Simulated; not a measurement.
# Ga32As32Zn: the cost of one run

Method: density functional theory, PAW datasets, plane waves.

## 1. Starting point

65 atoms (32 Ga, 32 As, 1 Zn); a = 11.320 Å, b = 11.320 Å, c = 11.320 Å, α = 90.00°, β = 90.00°, γ = 90.00°. All atoms were shaken off their sites by about 0.02 Å along each axis; atoms next to an added one may be pushed further to make room. Defect site 1: (0.500, 0.500, 0.750).

Steps to follow: (2) PBEsol relaxation at the single k point (¼, ¼, ¼), on 1 × NVIDIA H100 80GB HBM3 with 4 threads of AMD EPYC 7R13; (3) HSE06 single point at the single k point (¼, ¼, ¼), on 1 × NVIDIA H100 80GB HBM3 with 4 threads of AMD EPYC 7R13; (4) PBEsol band at the single k point (¼, ¼, ¼), on 1 × NVIDIA H100 80GB HBM3 with 4 threads of AMD EPYC 7R13; (5) HSE06 single point at the single k point (¼, ¼, ¼), on 1 × NVIDIA H100 80GB HBM3 with 4 threads of AMD EPYC 7R13.

## 2. Relaxing the atoms with PBEsol

in.yaml

```yaml
crystal:
  lattice:
    - [11.320000, 0.000000, 0.000000]
    - [0.000000, 11.320000, 0.000000]
    - [0.000000, 0.000000, 11.320000]
  atoms:
    - { symbol: Ga, position: [0.004179, 0.999088, 0.999811] }
    - { symbol: Ga, position: [0.002572, 0.997880, 0.501323] }
    - { symbol: Ga, position: [0.001586, 0.500672, 0.002457] }
    - { symbol: Ga, position: [0.001637, 0.499968, 0.500864] }
    - { symbol: Ga, position: [0.501329, 0.001412, 0.999936] }
    - { symbol: Ga, position: [0.499754, 0.000625, 0.497337] }
    - { symbol: Ga, position: [0.498500, 0.499221, 0.998302] }
    - { symbol: Ga, position: [0.499726, 0.502628, 0.501184] }
    - { symbol: Ga, position: [0.249692, 0.249822, 0.997964] }
    - { symbol: Ga, position: [0.249278, 0.248348, 0.497879] }
    - { symbol: Ga, position: [0.250576, 0.747900, 0.001007] }
    - { symbol: Ga, position: [0.249773, 0.747647, 0.498223] }
    - { symbol: Ga, position: [0.749483, 0.251230, 0.000479] }
    - { symbol: Ga, position: [0.748498, 0.249569, 0.497897] }
    - { symbol: Ga, position: [0.750357, 0.749771, 0.000750] }
    - { symbol: Ga, position: [0.751716, 0.750315, 0.496565] }
    - { symbol: Ga, position: [0.248020, 0.002784, 0.247316] }
    - { symbol: Ga, position: [0.246986, 0.000015, 0.749503] }
    - { symbol: Ga, position: [0.248676, 0.500630, 0.251706] }
    - { symbol: Ga, position: [0.249472, 0.496460, 0.747722] }
    - { symbol: Ga, position: [0.751904, 0.997676, 0.249386] }
    - { symbol: Ga, position: [0.753147, 0.002725, 0.749846] }
    - { symbol: Ga, position: [0.747384, 0.501629, 0.248101] }
    - { symbol: Ga, position: [0.749858, 0.500599, 0.750443] }
    - { symbol: Ga, position: [0.997485, 0.249153, 0.251183] }
    - { symbol: Ga, position: [0.997116, 0.247227, 0.753215] }
    - { symbol: Ga, position: [0.002637, 0.751879, 0.251806] }
    - { symbol: Ga, position: [0.002427, 0.746265, 0.754472] }
    - { symbol: Ga, position: [0.496213, 0.250007, 0.253337] }
    - { symbol: Ga, position: [0.498284, 0.249778, 0.750730] }
    - { symbol: Ga, position: [0.498843, 0.751991, 0.252318] }
    - { symbol: Ga, position: [0.498654, 0.748023, 0.753501] }
    - { symbol: As, position: [0.124506, 0.122493, 0.123347] }
    - { symbol: As, position: [0.126450, 0.124221, 0.628636] }
    - { symbol: As, position: [0.124440, 0.624151, 0.123422] }
    - { symbol: As, position: [0.126130, 0.626371, 0.624284] }
    - { symbol: As, position: [0.626282, 0.126476, 0.125728] }
    - { symbol: As, position: [0.624800, 0.127662, 0.627702] }
    - { symbol: As, position: [0.623847, 0.624654, 0.125600] }
    - { symbol: As, position: [0.626304, 0.626378, 0.629086] }
    - { symbol: As, position: [0.375058, 0.373327, 0.124938] }
    - { symbol: As, position: [0.373923, 0.373400, 0.623833] }
    - { symbol: As, position: [0.377662, 0.873918, 0.129247] }
    - { symbol: As, position: [0.372323, 0.875228, 0.626310] }
    - { symbol: As, position: [0.873919, 0.375588, 0.128079] }
    - { symbol: As, position: [0.877748, 0.375532, 0.626591] }
    - { symbol: As, position: [0.872492, 0.874263, 0.125781] }
    - { symbol: As, position: [0.877511, 0.876911, 0.625407] }
    - { symbol: As, position: [0.374929, 0.124078, 0.375828] }
    - { symbol: As, position: [0.376187, 0.127087, 0.874618] }
    - { symbol: As, position: [0.371962, 0.624229, 0.375185] }
    - { symbol: As, position: [0.373542, 0.625528, 0.873494] }
    - { symbol: As, position: [0.876226, 0.124428, 0.378418] }
    - { symbol: As, position: [0.873330, 0.123625, 0.875869] }
    - { symbol: As, position: [0.875165, 0.621208, 0.373444] }
    - { symbol: As, position: [0.874071, 0.625184, 0.873254] }
    - { symbol: As, position: [0.123070, 0.377476, 0.375887] }
    - { symbol: As, position: [0.125535, 0.374039, 0.877366] }
    - { symbol: As, position: [0.123911, 0.873941, 0.372607] }
    - { symbol: As, position: [0.123029, 0.873211, 0.875203] }
    - { symbol: As, position: [0.621165, 0.375949, 0.377255] }
    - { symbol: As, position: [0.626700, 0.373290, 0.875298] }
    - { symbol: As, position: [0.624449, 0.874412, 0.374352] }
    - { symbol: As, position: [0.625717, 0.874458, 0.874555] }
    - { symbol: Zn, position: [0.499545, 0.502722, 0.750170] }
  symmetry: { detect: false }
kpoints:
  mp_grid: { grid: [1, 1, 1], shift: [0.25, 0.25, 0.25] }
hamiltonian:
  xc: pbesol
total_charge: 2
scf:
  occupations: { method: fermi_dirac, width: 0.01 }
relax:
  f_tol: 0.03
  max_steps: 80
  escape_saddle: false
  adjacent_minimum: "off"
output:
  forces: true
  eigenvalues: true
  populations: true
  charged_corrections: { epsilon: 12.9 }
```

On the command line:

```sh
$ dft run in.yaml --threads 4 --pin off --max-ram 42750MiB --runs-dir r --events-out ev --progress --plain --backend cuda --devices 0, --max-vram 37GiB
```

**Question.** How long does this run take on 1 × NVIDIA H100 80GB HBM3 with 4 threads of AMD EPYC 7R13, shared host, and how much memory does it need?

About 11 s, with a peak of 1.7 GiB on the host.
